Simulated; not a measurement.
# ScB7: a trial structure relaxed

Where does this trial cell of ScB7 go when cell and atoms are let free?

Computed with an electronic-structure code (DFT PBE, scalar-relativistic, plane waves, PAW, unless a step's input says otherwise).

## (1) The structure to begin with

Symmetry: P4/mmm, No. 123, tetragonal system. Conventional cell: a = 5.284 Å, b = 5.284 Å, c = 2.642 Å, α = 90.00°, β = 90.00°, γ = 90.00°. Sc (site symmetry 4/mmm) is surrounded by 8 B at 2.29 Å. Around B (site symmetry m2m) lie 2 Sc at 2.29 Å and 6 B at 2.29 Å. Around B (site symmetry mmm) lie 8 B at 2.29 Å. Around B (site symmetry 4/mmm) lie 8 B at 2.29 Å.

As a file:

```
Sc B
1.0
     5.28407    0.00000    0.00000
     0.00000    5.28407    0.00000
     0.00000    0.00000    2.64204
Sc B
1 7
Direct
  0.50000 0.50000 0.50000
  0.75000 0.75000 0.00000
  0.50000 0.00000 0.50000
  0.25000 0.25000 0.00000
  0.00000 0.50000 0.50000
  0.25000 0.75000 0.00000
  0.00000 0.00000 0.50000
  0.75000 0.25000 0.00000
```

The cell is invented: ordered superstructure of bcc (P4/mmm, No. 123). The dimensions are guesses.

## (2) A first look at the guess

The input, input.yaml:

```yaml
crystal:
  lattice:
    - [5.28407475, 0.0, 0.0]
    - [0.0, 5.28407475, 0.0]
    - [0.0, 0.0, 2.64203737]
  atoms:
    - { symbol: Sc, position: [0.5, 0.5, 0.5] }
    - { symbol: B, position: [0.75, 0.75, 0.0] }
    - { symbol: B, position: [0.5, 0.0, 0.5] }
    - { symbol: B, position: [0.25, 0.25, 0.0] }
    - { symbol: B, position: [0.0, 0.5, 0.5] }
    - { symbol: B, position: [0.25, 0.75, 0.0] }
    - { symbol: B, position: [0.0, 0.0, 0.5] }
    - { symbol: B, position: [0.75, 0.25, 0.0] }
basis:
  ecutwfc: 420
kpoints:
  mp_grid: { grid: [4, 4, 6] }
hamiltonian:
  xc: pbe
scf:
  occupations: { method: gaussian, width: 0.1 }
  lower_state_search: "off"
output:
  forces: true
  stress: true
  eigenvalues: true
```

Launch:

```bash
dft run input.yaml --threads 1 --pin off --max-ram 2560MiB --backend cpu --events-out ev --progress --plain --runs-dir out
```

Standard output, cut to the lines that bear on the results:

```text
[...]
SCF converged after 6 iterations
Free energy (F): -3213.894397 eV
[...]
E sigma→0 (E₀):  -3213.887310 eV
Entropy (-TS):   -0.014174 eV (-1.772 meV/atom)
Fermi energy:    10.018379 eV
[...]
--- Forces (eV/Å), atoms counted from 1 ---
  atom   1  Sc     0.00000000     0.00000000     0.00000000
  atom   2  B      2.44519903     2.44519903     0.00000000
  atom   3  B      0.00000000    -0.00000000     0.00000000
  atom   4  B     -2.44519903    -2.44519903     0.00000000
  atom   5  B      0.00000000     0.00000000     0.00000000
  atom   6  B     -2.44519903     2.44519903     0.00000000
  atom   7  B      0.00000000     0.00000000     0.00000000
  atom   8  B      2.44519903    -2.44519903     0.00000000
[...]
--- Stress (GPa, compression-positive) ---
      -16.834872       0.000000       0.000000
        0.000000     -16.834872       0.000000
        0.000000       0.000000       0.867637
  P = ⅓ Tr σ = -10.9340 GPa (-109.340 kbar)
--- Band table (eV; the first three rows and the last of 24) ---
  k-point 0: bands = ["-37.4485", "-16.3614", "-16.3614", "-15.5210", "-3.4178", "0.3003", "1.2044", "1.2044", "2.4277", "4.9218", "5.2384", "5.2384", "7.9558", "11.3532", "11.5782", "11.5782", "12.4855", "12.8410", "13.0254", "13.0254", "13.5130", "15.0536", "15.1295", "15.9976"]
[...]
```

Wall time 4.9 s (1 thread of Arm Neoverse N1, shared host); peak memory 0.33 GiB.

From the probe: pressure -10.9 GPa, largest force 3.46 eV/Å, gap on this mesh none (metal). A guess like this is first relaxed loosely on the coarse mesh.

## (3) A loose first relaxation

Edit input.yaml of step 2 so:

```diff
@@ -27 +27,6 @@
   eigenvalues: true
+relax:
+  adjacent_minimum: "off"
+  f_tol: 0.04
+  max_steps: 70
+  cell: { stress_tol: 0.4 }
```

Launch:

```bash
dft run input.yaml --threads 1 --pin off --max-ram 2560MiB --backend cpu --events-out ev --progress --plain --runs-dir out
```

Standard output:

```text
Warning: RAYON_NUM_THREADS=1 ignored (pool sized by the plan → 1); use --threads N
Engine: dft, aarch64-unknown-linux-gnu
Pseudopotentials: kind: paw
Pseudopotential: Sc, paw, valence charge 11, recommended cutoff 420 eV (normal), Sc.paw
Pseudopotential: B, paw, valence charge 3, recommended cutoff 420 eV (normal), B.paw
Functional definition: PBE
  parameter kappa = 0.804
  parameter beta = 0.06672455060314922
  exchange = pbe_x(kappa = kappa, mu = beta*pi^2/3)
  correlation = pbe_c(beta = beta)
Crystal: 8 atoms, lattice volume = 73.770 Å³
Basis set: ecut = 420 eV, 1457 PW (Γ), exchange–correlation on 72×72×36 points (8 copies of the dense FFT grid, shifted against one another)
Bands: 24, of which v1, the nominal top of the filled ones, is band 16 counted from 1 (15 counted from 0)
Symmetry: 16 space group operations
Space group: P4/mmm (ITA 123), of the structure as read, at distance tolerance 4.2e-5 Å
k-points: 24 of 96
Non-local potential: Sc, projectors of the file, l = 0: 3, l = 1: 2, l = 2: 3, l = 3: 1
Non-local potential: B, projectors of the file, l = 0: 2, l = 1: 2, l = 2: 1
PAW form: soft (Blöchl's): semilocal exchange-correlation on the pseudo side does not see the compensation charge
PAW one-centre angular grid: Sc, 590 points (default); XC on 64 Gauss nodes
PAW one-centre angular grid: B, 110 points (default); XC on 64 Gauss nodes
Initial density: superposition of atomic densities (neutral atoms: chi_scale 0, normalization atom), corrected by the library's trained network
Initial wavefunctions: pseudopotential atomic-orbital guess
Functional: x = pbe(κ = 0.804, μ = 0.2195149727645171), c = pbe(β = 0.06672455060314922)
SCF iter   1: F=—  HF=-3213.902376 eV  |F-HF|=—  |Δ(HF+E_count)|=         —  Δρ=5.18e-3  dr2=4.22e-2  ethr=1.77e-3  ⟨swp⟩=4.1  Hψ=2352  notcnv=0
preconditioner: auto → none  [metal: Δε(μ)=0.013 eV  Ē_g=7.660 eV  σ=0.100 eV  W_gap=0.07  n_scr=8 (ndim 8)  ℏωp=21.2 eV  f_vac=0.000  D(μ)=2.89/eV (n_scr^D=30)  sad-step TF]
SCF iter   2: F=—  HF=-3213.897886 eV  |F-HF|=—  |Δ(HF+E_count)|=   4.49e-3  Δρ=3.22e-3  dr2=1.86e-2  ethr=1.32e-4  ⟨swp⟩=1.0  Hψ=768  notcnv=0
SCF iter   3: F=—  HF=-3213.894792 eV  |F-HF|=—  |Δ(HF+E_count)|=   3.09e-3  Δρ=8.25e-4  dr2=2.37e-3  ethr=5.82e-5  ⟨swp⟩=2.0  Hψ=724  notcnv=0  defer=1
SCF iter   4: F=—  HF=-3213.894447 eV  |F-HF|=—  |Δ(HF+E_count)|=   3.45e-4  Δρ=1.55e-4  dr2=4.47e-5  ethr=7.40e-6  ⟨swp⟩=2.0  Hψ=651  notcnv=0
SCF iter   5: F=—  HF=-3213.894396 eV  |F-HF|=—  |Δ(HF+E_count)|=   5.08e-5  Δρ=4.81e-5  dr2=6.22e-7  ethr=1.40e-7  ⟨swp⟩=2.1  Hψ=725  notcnv=0  defer=1
SCF iter   6: F=-3213.894397 eV  HF=-3213.894397 eV  |F-HF|=6.35e-9  |Δ(HF+E_count)|=   8.40e-7  Δρ=9.67e-6  dr2=5.35e-8  ethr=3.13e-10  ⟨swp⟩=7.5  Hψ=2417  notcnv=0
SCF 1 converged in 6 iterations: F = -3213.894397 eV  dr2 = 5.35e-8
relax step   1: F+E_penalty+E_count = -3213.89439725 eV  Δ(F+E_penalty+E_count) = +0.000e0 eV  max|allowed force component| = 2.445e0 eV/Å  Δτ_max = 0.0000 Å  P = -10.934 GPa  Ω = 73.770 Å³  (6 SCF iters, dr2 threshold 1.00e-7 eV, accepted)
Crystal: 8 atoms, lattice volume = 68.015 Å³
Basis set: ecut = 420 eV, 1333 PW (Γ), exchange–correlation on 72×72×36 points (8 copies of the dense FFT grid, shifted against one another)
Initial density: handed on by an earlier stage of this run
Initial wavefunctions: those handed on with the density
SCF iter   1: F=—  HF=-3217.153384 eV  |F-HF|=—  |Δ(HF+E_count)|=         —  Δρ=2.52e-2  dr2=1.27e0  ethr=3.10e-3  ⟨swp⟩=7.6  Hψ=3025  notcnv=0  defer=1
preconditioner: auto → Kerker (q_TF=auto, 2.406 Å⁻¹)  [metal: Δε(μ)=0.040 eV  Ē_g=8.476 eV  σ=0.100 eV  W_gap=0.22  n_scr=10 (ndim 8)  ℏωp=22.1 eV  f_vac=0.000  D(μ)=4.26/eV (n_scr^D=38)]
SCF iter   2: F=—  HF=-3216.986641 eV  |F-HF|=—  |Δ(HF+E_count)|=   1.67e-1  Δρ=9.63e-3  dr2=9.78e-2  ethr=3.10e-3  ⟨swp⟩=2.2  Hψ=899  notcnv=0  defer=39
preconditioner: auto → none  [insulator: Δε(μ)=0.119 eV  Ē_g=8.414 eV  σ=0.100 eV  W_gap=0.60  n_scr=10 (ndim 8)  ℏωp=22.1 eV  f_vac=0.000  D(μ)=2.88/eV (n_scr^D=22)  ε∞_Penn≈7.9]
SCF iter   3: F=—  HF=-3216.967910 eV  |F-HF|=—  |Δ(HF+E_count)|=   1.87e-2  Δρ=3.11e-3  dr2=7.84e-3  ethr=3.06e-4  ⟨swp⟩=2.5  Hψ=906  notcnv=0  defer=42
SCF iter   4: F=—  HF=-3216.967519 eV  |F-HF|=—  |Δ(HF+E_count)|=   3.90e-4  Δρ=8.91e-4  dr2=7.43e-4  ethr=2.45e-5  ⟨swp⟩=2.2  Hψ=695  notcnv=0  defer=42
SCF iter   5: F=—  HF=-3216.967369 eV  |F-HF|=—  |Δ(HF+E_count)|=   1.50e-4  Δρ=1.85e-4  dr2=1.41e-5  ethr=2.32e-6  ⟨swp⟩=2.5  Hψ=898  notcnv=0  defer=42
SCF iter   6: F=-3216.967371 eV  HF=-3216.967371 eV  |F-HF|=1.57e-7  |Δ(HF+E_count)|=   2.05e-6  Δρ=3.14e-5  dr2=5.61e-7  ethr=2.50e-9  ⟨swp⟩=7.3  Hψ=2907  notcnv=0
the search or the solves at the SCF's close seem to have found levels that the self-consistency loop had missed (the run counts 1). By its estimate they hold under 1e-12 electrons; where the run keeps them, the occupations were computed again with them
SCF 2 converged in 6 iterations: F = -3216.967371 eV  dr2 = 5.61e-7
relax step   2: F+E_penalty+E_count = -3216.96737122 eV  Δ(F+E_penalty+E_count) = -3.073e0 eV  max|allowed force component| = 2.020e0 eV/Å  Δτ_max = 0.1950 Å  P = -11.227 GPa  Ω = 68.015 Å³  energy of the carried Pulay correction = +8.000e-3 eV  (6 SCF iters, dr2 threshold 8.00e-7 eV, accepted)
Crystal: 8 atoms, lattice volume = 62.513 Å³
Basis set: ecut = 420 eV, 1221 PW (Γ), exchange–correlation on 72×72×36 points (8 copies of the dense FFT grid, shifted against one another)
SCF iter   1: F=—  HF=-3219.815014 eV  |F-HF|=—  |Δ(HF+E_count)|=         —  Δρ=3.55e-2  dr2=2.47e0  ethr=3.10e-3  ⟨swp⟩=7.5  Hψ=3071  notcnv=0  defer=3
preconditioner: auto → Kerker (q_TF=auto, 2.440 Å⁻¹)  [metal: Δε(μ)=0.078 eV  Ē_g=9.474 eV  σ=0.100 eV  W_gap=0.37  n_scr=10 (ndim 8)  ℏωp=23.0 eV  f_vac=0.000  D(μ)=1.11/eV (n_scr^D=4)]
SCF iter   2: F=—  HF=-3219.414538 eV  |F-HF|=—  |Δ(HF+E_count)|=   4.00e-1  Δρ=1.70e-2  dr2=4.79e-1  ethr=3.10e-3  ⟨swp⟩=2.2  Hψ=919  notcnv=0  defer=62
preconditioner: auto → none  [insulator: Δε(μ)=0.113 eV  Ē_g=9.327 eV  σ=0.100 eV  W_gap=0.54  n_scr=10 (ndim 8)  ℏωp=23.0 eV  f_vac=0.000  D(μ)=2.13/eV (n_scr^D=10)  ε∞_Penn≈7.1]
SCF iter   3: F=—  HF=-3219.340368 eV  |F-HF|=—  |Δ(HF+E_count)|=   7.42e-2  Δρ=1.00e-2  dr2=1.84e-1  ethr=1.50e-3  ⟨swp⟩=2.2  Hψ=865  notcnv=0  defer=62
SCF iter   4: F=—  HF=-3219.318372 eV  |F-HF|=—  |Δ(HF+E_count)|=   2.20e-2  Δρ=1.53e-3  dr2=3.40e-3  ethr=5.76e-4  ⟨swp⟩=1.5  Hψ=779  notcnv=0  defer=61
SCF iter   5: F=—  HF=-3219.317714 eV  |F-HF|=—  |Δ(HF+E_count)|=   6.58e-4  Δρ=4.88e-4  dr2=1.68e-4  ethr=1.06e-5  ⟨swp⟩=2.0  Hψ=700  notcnv=0  defer=61
SCF iter   6: F=—  HF=-3219.317771 eV  |F-HF|=—  |Δ(HF+E_count)|=   5.69e-5  Δρ=1.27e-4  dr2=9.22e-6  ethr=5.23e-7  ⟨swp⟩=1.2  Hψ=543  notcnv=0  defer=61
SCF iter   7: F=-3219.317772 eV  HF=-3219.317772 eV  |F-HF|=1.71e-8  |Δ(HF+E_count)|=   4.84e-7  Δρ=2.39e-5  dr2=2.68e-7  ethr=2.50e-9  ⟨swp⟩=9.9  Hψ=2891  notcnv=0
SCF 3 converged in 7 iterations: F = -3219.317772 eV  dr2 = 2.68e-7
relax step   3: F+E_penalty+E_count = -3219.31777176 eV  Δ(F+E_penalty+E_count) = -2.350e0 eV  max|allowed force component| = 7.825e-1 eV/Å  Δτ_max = 0.1871 Å  P = +1.578 GPa  Ω = 62.513 Å³  energy of the carried Pulay correction = +1.628e-2 eV  (7 SCF iters, dr2 threshold 8.00e-7 eV, accepted)
[... 11 lines left out ...]
relax step   4: F+E_penalty+E_count = -3219.26512045 eV  Δ(F+E_penalty+E_count) = +5.265e-2 eV  max|allowed force component| = 9.431e-1 eV/Å  Δτ_max = 0.1117 Å  P = +4.278 GPa  Ω = 64.009 Å³  energy of the carried Pulay correction = +1.397e-2 eV  (6 SCF iters, dr2 threshold 8.00e-7 eV, rejected (line search))
[... 13 lines left out ...]
relax step   5: F+E_penalty+E_count = -3219.46034732 eV  Δ(F+E_penalty+E_count) = -1.426e-1 eV  max|allowed force component| = 4.444e-3 eV/Å  Δτ_max = 0.0635 Å  P = -0.127 GPa  Ω = 64.124 Å³  energy of the carried Pulay correction = +1.379e-2 eV  (7 SCF iters, accepted)
[... 12 lines left out ...]
relax step   6: F+E_penalty+E_count = -3219.46448961 eV  Δ(F+E_penalty+E_count) = -4.142e-3 eV  max|allowed force component| = 3.805e-3 eV/Å  Δτ_max = 0.0043 Å  P = -0.321 GPa  Ω = 64.210 Å³  energy of the carried Pulay correction = +1.366e-2 eV  (6 SCF iters, dr2 threshold 8.00e-7 eV, accepted)
[... 12 lines left out ...]
relax step   7: F+E_penalty+E_count = -3219.46496198 eV  Δ(F+E_penalty+E_count) = -4.724e-4 eV  max|allowed force component| = 4.184e-3 eV/Å  Δτ_max = 0.0009 Å  P = +0.075 GPa  Ω = 64.070 Å³  energy of the carried Pulay correction = +1.387e-2 eV  (6 SCF iters, dr2 threshold 8.00e-7 eV, accepted)
Basis set: ecut = 420 eV, 1269 PW (Γ), exchange–correlation on 72×72×40 points (8 copies of the dense FFT grid, shifted against one another)
Initial wavefunctions: pseudopotential atomic-orbital guess (no wavefunctions were taken with the density)
iter 1 solved again at ethr=5.09e-8 eV; its pass at ethr=3.10e-3 eV (dr2=1.63e-5 eV) is discarded
SCF iter   1: F=—  HF=-3219.459315 eV  |F-HF|=—  |Δ(HF+E_count)|=         —  Δρ=2.90e-4  dr2=5.56e-6  ethr=5.09e-8  ⟨swp⟩=2.8  Hψ=3917  notcnv=0
preconditioner: auto → Kerker (q_TF=auto, 2.430 Å⁻¹)  [metal: Δε(μ)=0.042 eV  Ē_g=9.179 eV  σ=0.100 eV  W_gap=0.23  n_scr=10 (ndim 8)  ℏωp=22.7 eV  f_vac=0.000  D(μ)=3.02/eV (n_scr^D=30)]
SCF iter   2: F=—  HF=-3219.459349 eV  |F-HF|=—  |Δ(HF+E_count)|=   3.36e-5  Δρ=1.56e-4  dr2=1.60e-6  ethr=1.74e-8  ⟨swp⟩=2.0  Hψ=922  notcnv=0
SCF iter   3: F=—  HF=-3219.459358 eV  |F-HF|=—  |Δ(HF+E_count)|=   9.11e-6  Δρ=9.94e-6  dr2=3.00e-8  ethr=4.99e-9  ⟨swp⟩=2.0  Hψ=851  notcnv=0
iter 4 did not close the SCF: its close was put off for the readings that it lacked (scf_convergence_deferred on its scf_iter line)
SCF iter   4: F=-3219.459358 eV  HF=-3219.459358 eV  |F-HF|=1.56e-10  |Δ(HF+E_count)|=   2.05e-8  Δρ=1.28e-6  dr2=8.43e-10  ethr=9.38e-11  ⟨swp⟩=2.3  Hψ=716  notcnv=0
iter 5 did not close the SCF: its close was put off for the readings that it lacked (scf_convergence_deferred on its scf_iter line)
SCF iter   5: F=-3219.459358 eV  HF=-3219.459358 eV  |F-HF|=4.55e-12  |Δ(HF+E_count)|=  4.27e-11  Δρ=2.22e-7  dr2=2.97e-11  ethr=2.63e-12  ⟨swp⟩=2.4  Hψ=939  notcnv=0
SCF iter   6: F=-3219.459358 eV  HF=-3219.459358 eV  |F-HF|=9.09e-13  |Δ(HF+E_count)|=  9.09e-13  Δρ=4.03e-8  dr2=9.96e-13  ethr=1.00e-12  ⟨swp⟩=1.4  Hψ=1370  notcnv=0
SCF 8 converged in 6 iterations: F = -3219.459358 eV  dr2 = 9.96e-13
relax step   8: F+E_penalty+E_count = -3219.45935782 eV  Δ(F+E_penalty+E_count) = +5.604e-3 eV  max|allowed force component| = 5.706e-3 eV/Å  Δτ_max = 0.0000 Å  P = -0.038 GPa  Ω = 64.070 Å³  stress off target by 4.44e-2 GPa  SCF on the basis re-selected at this cell (its energy is not comparable with the rows above)  (6 SCF iters)
basis re-selected at this cell: Δ(F+E_penalty+E_count) = +5.604e-3 eV, ΔP = -0.114 GPa vs the last step (what re-selecting the basis moved, of the pressure what is left beyond the Pulay correction that the steps carried, after the strain that the cell walked since its last selection, with what the two solves' SCF thresholds leave and, on support functions, any second-order correction that the steps lacked; it is no measure of the basis error at this ecutwfc). The dense FFT grid was sized anew with the basis: this SCF ran on 36×36×20 points, the steps before it on 36×36×18, so part of this shift can come from that change (see relax.cell in the input reference). This SCF's stress stands 4.44e-2 GPa from its target on what of the cell is left free (relax.cell.stress_tol is 4.00e-1 GPa) and its largest allowed force component is 5.71e-3 eV/Å (relax.f_tol is 4.00e-2 eV/Å): within both
SCF converged after 6 iterations
Free energy (F): -3219.459358 eV
Harris-Foulkes:  -3219.459358 eV  (|F-HF|=9.09e-13)
Internal energy: -3219.444270 eV  (E = F + TS)
E sigma→0 (E₀):  -3219.451814 eV
Entropy (-TS):   -0.015088 eV (-1.886 meV/atom)
Fermi energy:    11.853301 eV
--- Per-component energies (eV) ---
  E_band       = -16.357977
  E_kinetic    = 590.541469
  E_local      = -850.567999  (includes V_loc(G=0)·N_el)
  E_nonlocal   = 167.668577
  E_hartree    = 303.073903
  E_xc         = -328.313753
  E_vxc        = -395.414753  (∫ρ·V_xc dr)
  E_paw        = -1505.149571  (= ΣΔE_a)
  E_vpaw       = -134.733075  (= ΣTr[D̂ρ^β])
  E_aug_tail   = -0.000007  (compensation charges beyond the density's cutoff)
  E_ewald      = -1596.696889
  E_smearing   = -0.015088  (= −TS)
  E_closure    = -0.000000  (closes the sum)
  Σ components = -3219.459358   (vs F -3219.459358, Δ=0.00e0)
--- Forces (eV/Å), atoms counted from 1 ---
  atom   1  Sc     0.00000000     0.00000000     0.00000000
  atom   2  B     -0.00570578    -0.00570578     0.00000000
  atom   3  B      0.00000000     0.00000000     0.00000000
  atom   4  B      0.00570578     0.00570578     0.00000000
  atom   5  B      0.00000000    -0.00000000     0.00000000
  atom   6  B      0.00570578    -0.00570578     0.00000000
  atom   7  B     -0.00000000    -0.00000000     0.00000000
  atom   8  B     -0.00570578     0.00570578     0.00000000
  max |Σ_I F_I| component: 2.78e-17 eV/Å
--- Stress (GPa, compression-positive) ---
       -0.035231       0.000000       0.000000
        0.000000      -0.035231       0.000000
        0.000000       0.000000      -0.044444
  P = ⅓ Tr σ = -0.0383 GPa (-0.383 kbar)
--- Band table (eV; the first three rows and the last of 24) ---
  k-point 0: bands = ["-35.9968", "-14.7436", "-14.7436", "-14.3680", "-4.2697", "1.7191", "1.7191", "1.9159", "2.9544", "8.2096", "8.2096", "8.3324", "8.5492", "11.3074", "14.4398", "14.6140", "14.6140", "14.7353", "14.7353", "15.8571", "16.3246", "16.3997", "17.3334", "17.7692"]
  k-point 1: bands = ["-35.9597", "-14.7044", "-14.7044", "-14.6363", "-3.8483", "2.1514", "2.1514", "2.3624", "3.2453", "6.4215", "8.4784", "8.4784", "8.7229", "11.9919", "12.0335", "12.0335", "12.3904", "14.7963", "15.0739", "15.0739", "16.1886", "16.3583", "16.3583", "17.0216"]
  k-point 2: bands = ["-35.8845", "-15.1475", "-14.6249", "-14.6249", "-2.6187", "2.3675", "3.4288", "3.4288", "3.6683", "5.0610", "8.5680", "8.5680", "9.1026", "9.2056", "9.2056", "9.8524", "10.6542", "13.6977", "13.6977", "14.6303", "15.4261", "16.8113", "17.0587", "17.0587"]
  k-point 23: bands = ["-35.8464", "-15.3886", "-14.5875", "-14.5875", "-0.7318", "1.1358", "3.2089", "3.2089", "3.7954", "3.7954", "7.7341", "8.6485", "10.1685", "11.0970", "11.0970", "11.2497", "11.4864", "12.6394", "12.6394", "12.6883", "13.3409", "14.7422", "14.7422", "17.5692"]
--- Relaxed structure (7 steps of the walk, 6 accepted, 1 SCFs on fresh bases) ---
  F+E_penalty+E_count = -3219.45935782 eV   max|allowed force component| = 5.706e-3 eV/Å   (the final SCF, on the basis selected at the relaxed cell)
  cell:  # Å, volume = 64.0696 Å³
    - [4.825135011211081, -2.001878735246819e-33, 0.0]
    - [-2.001878735246819e-33, 4.825135011211081, 0.0]
    - [0.0, 0.0, 2.75190155138097]
  atoms:
    - { symbol: Sc, position: [0.5, 0.5, 0.5] }
    - { symbol: B, position: [0.8101062634628703, 0.8101062634628703, 0.0] }
    - { symbol: B, position: [0.5, -6.565855170677918e-19, 0.5] }
    - { symbol: B, position: [0.18989373653712982, 0.18989373653712982, 0.0] }
    - { symbol: B, position: [-6.617150914198846e-19, 0.5, 0.5] }
    - { symbol: B, position: [0.18989373653712982, 0.8101062634628703, 0.0] }
    - { symbol: B, position: [-6.617150914198804e-19, -6.565855170677933e-19, 0.5] }
    - { symbol: B, position: [0.8101062634628703, 0.18989373653712988, 0.0] }
```

Run time: 47 s. Hardware: 1 thread of Arm Neoverse N1, shared host; peak memory 0.34 GiB.

The steps of the relaxation:

```csv
step,E - E(step 1) (eV/cell),largest force component (eV/Å),pressure (GPa),volume (Å³)
1,0.0000,2.4452,-10.93,73.77
2,-3.0730,2.0202,-11.23,68.02
3,-5.4234,0.7825,1.58,62.51
4,-5.3707,0.9431,4.28,64.01
5,-5.5660,0.0044,-0.13,64.12
6,-5.5701,0.0038,-0.32,64.21
7,-5.5706,0.0042,0.08,64.07
8,-5.5650,0.0057,-0.04,64.07
```

Step 1 is the start. Step 8 repeats the geometry before it on a plane-wave basis chosen anew for that cell, so its energy need not be comparable with the rows above. Step 4 was tried and not accepted.

|  | before | after | change |
| --- | --- | --- | --- |
| a (Å) | 5.284 | 4.825 | -8.7 % |
| b (Å) | 5.284 | 4.825 | -8.7 % |
| c (Å) | 2.642 | 2.752 | +4.2 % |
| volume (Å³/atom) | 9.22 | 8.01 | -13.1 % |
| shortest distance (Å) | 2.288 | 1.833 | -19.9 % |
| space group (0.01 Å) | P4/mmm | P4/mmm | same |

The run keeps the 16 symmetry operations of the start, so it could not have lowered the symmetry.

## (4) Spin check on a coarse mesh

The input, input.yaml:

```yaml
crystal:
  lattice:
    - [4.8251350112, 0.0, 0.0]
    - [0.0, 4.8251350112, 0.0]
    - [0.0, 0.0, 2.7519015514]
  atoms:
    - { symbol: Sc, position: [0.5, 0.5, 0.5], spin: 1.0 }
    - { symbol: B, position: [0.8101062635, 0.8101062635, 0.0] }
    - { symbol: B, position: [0.5, 0.0, 0.5] }
    - { symbol: B, position: [0.1898937365, 0.1898937365, 0.0] }
    - { symbol: B, position: [0.0, 0.5, 0.5] }
    - { symbol: B, position: [0.1898937365, 0.8101062635, 0.0] }
    - { symbol: B, position: [0.0, 0.0, 0.5] }
    - { symbol: B, position: [0.8101062635, 0.1898937365, 0.0] }
basis:
  ecutwfc: 420
kpoints:
  mp_grid: { grid: [4, 4, 6] }
hamiltonian:
  xc: pbe
scf:
  occupations: { method: gaussian, width: 0.1 }
  lower_state_search: "off"
output:
  forces: true
  stress: true
  eigenvalues: true
  populations: true
magnetization:
  spin_polarized: true
```

Launch:

```bash
dft run input.yaml --threads 1 --pin off --max-ram 2560MiB --backend cpu --events-out ev --progress --plain --runs-dir out
```

Standard output, cut to the lines that bear on the results:

```text
[...]
SCF converged after 14 iterations
Magnetization: 0.1365 μB (16.0682 up, 15.9318 down)
Absolute magnetization: 0.1515 μB (∫|ρ↑−ρ↓|, with the PAW one-centre terms)
Spin contamination: 0.0165 ħ² per cell (⟨S²⟩ above its minimum at these occupations)
[...]
Free energy (F): -3219.461428 eV
[...]
E sigma→0 (E₀):  -3219.455572 eV
Entropy (-TS):   -0.011713 eV (-1.464 meV/atom)
Fermi energy:    11.836853 eV
[...]
--- Band table (eV; the first three rows and the last of 48) ---
[... band rows left out ...]
[...]
--- Löwdin populations: 8 sites ---
  site symbol       q [e]    m [muB]
     0     Sc     10.4393     0.1190
     1      B      3.1390    -0.0008
     2      B      2.9954     0.0095
     3      B      3.1390    -0.0008
     4      B      2.9954     0.0095
     5      B      3.1390    -0.0008
     6      B      2.8914     0.0004
     7      B      3.1390    -0.0008
  spilling = 0.003832 (of n_electrons = 32.000000)
```

Wall time 19 s (1 thread of Arm Neoverse N1, shared host); peak memory 0.36 GiB.

By site:

```tsv
atom	moment in the atom's sphere (μB)	Löwdin electrons
Sc1	0.07	10.44
B2	0.00	3.14
B3	0.01	3.00
B4	0.00	3.14
B5	0.01	3.00
B6	0.00	3.14
B7	0.00	2.89
B8	0.00	3.14
```

The same cell is solved with trial moments on Sc. The largest site moment that stays is 0.07 μB and the cell's total 0.14 μB. The workflow keeps spin only above 0.25 μB on a site, so the next run goes without spin.

(Continued in part 2 of 2.)
